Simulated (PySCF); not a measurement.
# C3H9GeNSi: NMR shifts, electronic excitations and K edges in gas and solvents

Aim: compute the NMR shifts, electronic excitations and K edges of C3H9GeNSi (`NC[SiH2]C#[C][GeH3]`), and see what a dielectric continuum does where one was used.

Programs: PySCF 2.14.0, with density-fitted response routines of our own. Each step states its level of theory. These are calculated values for one molecule, in the gas phase or a continuum, unless marked as measured. Atoms count from 0, in the outputs and in this text.

**1. The starting structure**

15 atoms, charge 0, multiplicity 1; geometry from: GFN2-xTB.

Bonds of the start (Å): N0–C1 1.46, C1–Si2 1.91, Si2–C3 1.86, C3–C4 1.21, C4–Ge5 1.89, N0–H6 1.01, N0–H7 1.02, C1–H8 1.10, C1–H9 1.09, Si2–H10 1.47, Si2–H11 1.46, Ge5–H12 1.49, Ge5–H13 1.49, Ge5–H14 1.49.

**2. Geometry optimisation at PBE0-D3(BJ)/def2-SVP**

What the job is given:

```
{"job": {"xc": "PBE0", "basis": "def2-SVP", "d3": "d3bj", "grid": 1, "kind": "geom"}, "charge": 0, "multiplicity": 1}
N     -2.175404    -1.081707    -0.914207
C     -2.230119     0.352712    -0.657430
Si    -1.189318     0.758278     0.892753
C      0.572482     0.383128     0.444777
C      1.707283     0.119692     0.109828
Ge     3.483896    -0.294176    -0.392314
H     -1.219836    -1.363931    -1.105337
H     -2.734412    -1.324226    -1.726329
H     -1.900718     0.957420    -1.518313
H     -3.276564     0.611962    -0.478248
H     -1.289542     2.191160     1.199385
H     -1.590837    -0.092435     2.013237
H      4.186925     0.955462    -0.803674
H      4.189927    -0.913949     0.765412
H      3.461821    -1.251400    -1.538005
```

The log of the run:

```text
step   0  E = -2539.84241120  max force = 0.028023
step   1  E = -2539.84635105  max force = 0.003729
step   2  E = -2539.84668191  max force = 0.001981
step   3  E = -2539.84674063  max force = 0.000963
step   4  E = -2539.84677915  max force = 0.000578
step   5  E = -2539.84679255  max force = 0.000646
step   6  E = -2539.84679925  max force = 0.000256
optimisation converged
```

Wall time 1.7 min (1 thread, shared host).

Step by step:

| step | energy from step 0 (eV) | largest force component (eV/Å) |
| --- | --- | --- |
| 0 | 0.0000 | 1.4410 |
| 1 | -0.1072 | 0.1918 |
| 2 | -0.1162 | 0.1019 |
| 3 | -0.1178 | 0.0495 |
| 4 | -0.1189 | 0.0297 |
| 5 | -0.1192 | 0.0332 |
| 6 | -0.1194 | 0.0132 |

Distances of close pairs at the start and the end, largest changes first:

| bond | before (Å) | after (Å) | change (Å) |
| --- | --- | --- | --- |
| Ge5–H13 | 1.491 | 1.535 | +0.044 |
| Ge5–H12 | 1.492 | 1.536 | +0.044 |
| Ge5–H14 | 1.493 | 1.536 | +0.043 |
| Si2–H11 | 1.463 | 1.491 | +0.028 |
| Si2–H10 | 1.469 | 1.495 | +0.026 |
| C1–Si2 | 1.911 | 1.888 | -0.022 |
| Si2–C3 | 1.856 | 1.842 | -0.014 |
| C3–C4 | 1.212 | 1.225 | +0.012 |

The final coordinates are the input of the step that follows.

| at the end point | value |
| --- | --- |
| point group (found at 0.08 Å tolerance) | C1 |
| rotational constants (GHz, main isotopes) | 4.527, 0.526, 0.483 |
| dipole moment (D) | 1.71 |

**3. NMR shieldings: PBE0/pcSseg-1 in acetonitrile**

What the job is given:

```
{"job": {"kind": "nmr", "xc": "PBE0", "basis": "pcSseg-1", "solvent": "acetonitrile", "pop": true}, "charge": 0, "multiplicity": 1}
N     -2.539691    -0.979649    -1.186509
C     -2.728982     0.414546    -0.834949
Si    -1.732149     0.824090     0.715621
C      0.031285     0.411546     0.380904
C      1.186336     0.105237     0.113173
Ge     2.985097    -0.371385    -0.278500
H     -1.561961    -1.162694    -1.405261
H     -3.077268    -1.229164    -2.013858
H     -2.478552     1.155529    -1.625657
H     -3.788545     0.591892    -0.576635
H     -1.832117     2.281402     1.032173
H     -2.193583     0.023424     1.885638
H      3.755838     0.892057    -0.688601
H      3.616617    -0.995953     0.973855
H      2.984934    -1.386505    -1.431641
```

Level: GIAO PBE0/pcSseg-1 NMR shielding, non-relativistic, IEF-PCM acetonitrile.

The log of the run:

```text
coarse grid: 56736 points
cycle   1  E = -2539.9879457664  dE = -3.349e-01  |g| = 9.469e-01  |ddm| = 3.767e+00
cycle   2  E = -2539.9596109060  dE =  2.833e-02  |g| = 9.739e-01  |ddm| = 1.217e+00
cycle   3  E = -2540.0707623827  dE = -1.112e-01  |g| = 1.096e-01  |ddm| = 7.278e-01
cycle   4  E = -2540.0713082425  dE = -5.459e-04  |g| = 8.943e-02  |ddm| = 1.266e-01
cycle   5  E = -2540.0732824458  dE = -1.974e-03  |g| = 1.049e-02  |ddm| = 6.238e-02
cycle   6  E = -2540.0733044628  dE = -2.202e-05  |g| = 4.014e-03  |ddm| = 1.000e-02
cycle   7  E = -2540.0733074087  dE = -2.946e-06  |g| = 4.380e-04  |ddm| = 3.198e-03
final grid: 117928 points
cycle   8  E = -2540.0732862624  dE = -2.165e-08  |g| = 4.214e-04  |ddm| = 1.360e-03
cycle   9  E = -2540.0732862283  dE =  3.409e-08  |g| = 5.793e-04  |ddm| = 8.047e-04
cycle  10  E = -2540.0732862969  dE = -6.857e-08  |g| = 1.298e-04  |ddm| = 4.617e-04
cycle  11  E = -2540.0732863009  dE = -3.984e-09  |g| = 2.784e-05  |ddm| = 1.000e-04
cycle  12  E = -2540.0732863011  dE = -1.878e-10  |g| = 2.836e-06  |ddm| = 2.242e-05
converged SCF energy = -2540.0732863011

GIAO shielding tensors (ppm)
atom      isotropic    diamagn.    paramagn.     s11        s22        s33       span
  0 N      248.232     317.478     -69.245    211.495    251.141    282.059     70.564
  1 C      155.874     250.058     -94.184    135.938    149.202    182.482     46.545
  2 Si     415.252     882.343    -467.091    381.868    404.211    459.675     77.807
  3 C       67.730     263.151    -195.421    -35.290    -28.930    267.410    302.700
  4 C       68.394     275.121    -206.728    -32.664    -27.174    265.019    297.683
  5 Ge    1612.399    2754.838   -1142.439   1589.621   1593.286   1654.290     64.669
  6 H       30.517      34.868      -4.351     22.109     29.750     39.691     17.581
  7 H       30.378      29.534       0.844     22.000     27.138     41.997     19.997
  8 H       28.527      30.162      -1.635     23.974     26.574     35.033     11.059
  9 H       28.839      27.156       1.684     24.729     27.259     34.530      9.801
 10 H       27.020      28.812      -1.792     23.327     25.440     32.293      8.966
 11 H       27.045      29.081      -2.036     23.408     25.494     32.233      8.825
 12 H       26.933      26.946      -0.013     20.427     22.421     37.952     17.525
 13 H       26.910      26.982      -0.072     20.378     22.418     37.934     17.556
 14 H       26.923      27.469      -0.547     20.306     22.765     37.697     17.392
```

Run time: 46 s. Hardware: 1 thread, shared host.

The references, computed at this level on geometries of the same kind, shield at (ppm): 1H TMS 31.24, 13C TMS 185.5, 29Si TMS 351.8, 15N NH3 268.5, 73Ge GeMe4 1329. Their shielding less the atom's gives the shift. The references are single molecules in the same continuum, so shifts against H2O, NH3, PH3, H3PO4 or CFCl3 are not on the usual liquid scales and can be off by tens of ppm. Atoms listed in one row are averaged.

| atoms | environment | σ (ppm) | δ (ppm) |
| --- | --- | --- | --- |
| C3 | alkyne carbon | 67.7 | 117.7 |
| C4 | alkyne carbon | 68.4 | 117.1 |
| C1 | sp3 CH2 bonded to N and Si | 155.9 | 29.6 |
| H12, H13, H14 | hydrogen on a germanium bonded to C | 26.92 | 4.32 |
| H10, H11 | hydrogen on a silicon bonded to 2 C | 27.03 | 4.21 |
| H8, H9 | hydrogen on an sp3 CH2 bonded to N and Si | 28.68 | 2.56 |
| H6, H7 | hydrogen on an amine nitrogen | 30.45 | 0.79 |
| N0 | amine nitrogen | 248.2 | 20.3 |
| Si2 | silicon bonded to 2 C, 2 H | 415.3 | -63.5 |
| Ge5 | germanium bonded to C, 3 H | 1612 | -283 |

Charges from the same density, by scheme (e):

| atoms | Mulliken | IAO | Hirshfeld | ESP fit |
| --- | --- | --- | --- | --- |
| N0 | -0.51 | -0.59 | -0.25 | -1.04 |
| C1 | -0.36 | -0.42 | -0.11 | 0.18 |
| Si2 | 0.66 | 0.78 | 0.35 | 0.30 |
| C3 | -0.42 | -0.33 | -0.16 | -0.16 |
| C4 | -0.27 | -0.29 | -0.16 | -0.22 |
| Ge5 | 0.34 | 0.51 | 0.34 | 0.31 |

Mayer bond orders: N0–C1 0.99, C1–Si2 0.93, Si2–C3 0.94, C3–C4 2.67, C4–Ge5 0.79.

**4. Nuclear shieldings: PBE0/pcSseg-1 in methanol**

Settings changed since step 3:

```diff
@@ -1,2 +1,2 @@
-{"job": {"kind": "nmr", "xc": "PBE0", "basis": "pcSseg-1", "solvent": "acetonitrile", "pop": true}, "charge": 0, "multiplicity": 1}
+{"job": {"kind": "nmr", "xc": "PBE0", "basis": "pcSseg-1", "solvent": "methanol", "pop": false}, "charge": 0, "multiplicity": 1}
 N     -2.539691    -0.979649    -1.186509
```

Method: GIAO PBE0/pcSseg-1 NMR shielding, non-relativistic, IEF-PCM methanol.

The log of the run:

```text
coarse grid: 56736 points
cycle   1  E = -2539.9878945702  dE = -3.348e-01  |g| = 9.469e-01  |ddm| = 3.767e+00
cycle   2  E = -2539.9595240677  dE =  2.837e-02  |g| = 9.740e-01  |ddm| = 1.217e+00
cycle   3  E = -2540.0707187888  dE = -1.112e-01  |g| = 1.097e-01  |ddm| = 7.280e-01
cycle   4  E = -2540.0712656120  dE = -5.468e-04  |g| = 8.955e-02  |ddm| = 1.268e-01
cycle   5  E = -2540.0732453067  dE = -1.980e-03  |g| = 1.050e-02  |ddm| = 6.247e-02
cycle   6  E = -2540.0732673629  dE = -2.206e-05  |g| = 4.015e-03  |ddm| = 1.001e-02
cycle   7  E = -2540.0732703092  dE = -2.946e-06  |g| = 4.383e-04  |ddm| = 3.197e-03
final grid: 117928 points
cycle   8  E = -2540.0732491660  dE = -2.163e-08  |g| = 4.217e-04  |ddm| = 1.361e-03
cycle   9  E = -2540.0732491319  dE =  3.409e-08  |g| = 5.795e-04  |ddm| = 8.058e-04
cycle  10  E = -2540.0732492005  dE = -6.868e-08  |g| = 1.300e-04  |ddm| = 4.622e-04
cycle  11  E = -2540.0732492045  dE = -3.968e-09  |g| = 2.788e-05  |ddm| = 1.001e-04
cycle  12  E = -2540.0732492047  dE = -1.833e-10  |g| = 2.839e-06  |ddm| = 2.244e-05
converged SCF energy = -2540.0732492047

GIAO shielding tensors (ppm)
atom      isotropic    diamagn.    paramagn.     s11        s22        s33       span
  0 N      248.216     317.469     -69.253    211.484    251.118    282.047     70.563
  1 C      155.872     250.059     -94.187    135.934    149.203    182.481     46.547
  2 Si     415.253     882.342    -467.089    381.875    404.220    459.664     77.789
  3 C       67.729     263.150    -195.421    -35.289    -28.930    267.407    302.696
  4 C       68.405     275.122    -206.717    -32.646    -27.157    265.018    297.664
  5 Ge    1612.393    2754.838   -1142.445   1589.604   1593.279   1654.295     64.692
  6 H       30.518      34.867      -4.349     22.111     29.753     39.690     17.580
  7 H       30.381      29.535       0.845     22.002     27.142     41.997     19.995
  8 H       28.528      30.163      -1.635     23.974     26.576     35.034     11.060
  9 H       28.840      27.157       1.684     24.730     27.260     34.530      9.800
 10 H       27.020      28.813      -1.792     23.327     25.440     32.293      8.966
 11 H       27.044      29.079      -2.035     23.407     25.493     32.232      8.825
 12 H       26.934      26.947      -0.013     20.428     22.421     37.952     17.525
 13 H       26.910      26.982      -0.072     20.378     22.418     37.934     17.556
 14 H       26.923      27.470      -0.547     20.306     22.765     37.698     17.391
```

Run time: 40 s. Hardware: 1 thread, shared host.

In short: δ C3 117.7, C4 117.1, C1 29.6, N0 20.3, H12 4.32, H10 4.21 ppm (means over like atoms).

**5. TDDFT and polarisability: CAM-B3LYP/def2-SVPD**

Settings changed since step 4:

```diff
@@ -1,2 +1,2 @@
-{"job": {"kind": "nmr", "xc": "PBE0", "basis": "pcSseg-1", "solvent": "methanol", "pop": false}, "charge": 0, "multiplicity": 1}
+{"job": {"kind": "uv", "xc": "CAM-B3LYP", "basis": "def2-SVPD", "dynamic": true, "nstates": 6, "ntriplets": 0}, "charge": 0, "multiplicity": 1}
 N     -2.539691    -0.979649    -1.186509
```

Method: TDDFT CAM-B3LYP/def2-SVPD, vertical, gas phase, core orbitals frozen in the response.

The log of the run:

```text
coarse grid: 56736 points
cycle   1  E = -2540.4139238336  dE = -2.641e-01  |g| = 5.591e-01  |ddm| = 6.490e+00
cycle   2  E = -2540.4257278854  dE = -1.180e-02  |g| = 5.508e-01  |ddm| = 2.232e+00
cycle   3  E = -2540.4739345335  dE = -4.821e-02  |g| = 5.563e-02  |ddm| = 1.008e+00
cycle   4  E = -2540.4742117817  dE = -2.772e-04  |g| = 4.602e-02  |ddm| = 1.759e-01
cycle   5  E = -2540.4747101640  dE = -4.984e-04  |g| = 1.052e-02  |ddm| = 8.129e-02
cycle   6  E = -2540.4747359020  dE = -2.574e-05  |g| = 3.433e-03  |ddm| = 2.994e-02
cycle   7  E = -2540.4747385501  dE = -2.648e-06  |g| = 5.229e-04  |ddm| = 1.148e-02
final grid: 117928 points
cycle   8  E = -2540.4746895750  dE = -4.596e-08  |g| = 5.291e-04  |ddm| = 3.721e-03
cycle   9  E = -2540.4746895558  dE =  1.921e-08  |g| = 6.221e-04  |ddm| = 2.961e-03
cycle  10  E = -2540.4746896311  dE = -7.527e-08  |g| = 7.167e-05  |ddm| = 1.065e-03
cycle  11  E = -2540.4746896323  dE = -1.208e-09  |g| = 2.252e-05  |ddm| = 1.585e-04
cycle  12  E = -2540.4746896325  dE = -1.951e-10  |g| = 7.908e-06  |ddm| = 1.357e-04
converged SCF energy = -2540.4746896325

Static polarisability (au): isotropic 104.273, principal 83.569 92.526 136.723

Singlet excitations
state   eV       nm        f      main configurations
  1   5.6127    220.9   0.00008   H-1->L 0.53, H-2->L+1 0.27
  2   5.8442    212.1   0.00342   H-1->L+1 0.37, H-2->L 0.32, H->L 0.16
  3   5.8646    211.4   0.00187   H-2->L+1 0.48, H-1->L 0.30, H->L+1 0.09
  4   6.1515    201.6   0.01266   H->L 0.47, H->L+5 0.13, H->L+4 0.09
  5   6.6778    185.7   0.01440   H->L+1 0.61, H-2->L+1 0.10, H->L 0.10
  6   6.7947    182.5   0.01795   H->L+2 0.21, H->L 0.17, H->L+1 0.17
```

Wall time 72 s (1 thread, shared host).

The orbitals next to the gap, with their largest atomic shares:

| orbital | eV | atoms |
| --- | --- | --- |
| HOMO−3 | -10.70 | C1 29 %, Si2 19 %, N0 14 % |
| HOMO−2 | -9.34 | C4 34 %, C3 33 %, C1 6 % |
| HOMO−1 | -9.28 | C4 36 %, C3 36 %, Si2 7 % |
| HOMO | -8.42 | N0 57 %, C1 16 %, H8 7 % |
| LUMO | 0.59 | C4 23 %, C3 22 %, Si2 14 % |
| LUMO+1 | 0.74 | C4 25 %, C3 25 %, Ge5 18 % |
| LUMO+2 | 0.79 | Ge5 52 %, C4 10 %, H13 10 % |

With each of the 6 states as a Gaussian band of 0.4 eV half-width at 1/e, the curve within the window shown has maxima at 185 nm (ε 1,300) L/(mol cm). Beyond the last state computed it falls off for lack of states. The curve at chosen wavelengths:

```tsv
nm	ε (L/mol/cm)
175	613
178	936
181	1206
184	1340
187	1323
189	1251
192	1107
195	974
198	877
201	809
204	748
207	676
210	588
212	524
215	423
218	326
221	241
224	171
227	116
230	76
233	48
235	34
238	20
241	12
244	7
247	4
```

Further results of this job:

| property | computed |
| --- | --- |
| dipole moment (D) | 1.60 |
| polarisability (Å³) | 15.45 |
| HOMO–LUMO gap (eV) | 9.01 |
| −ε(HOMO) (eV) | 8.42 |
| C6 with itself (au) | 3733 |

(Part 1 of 2 ends here.)
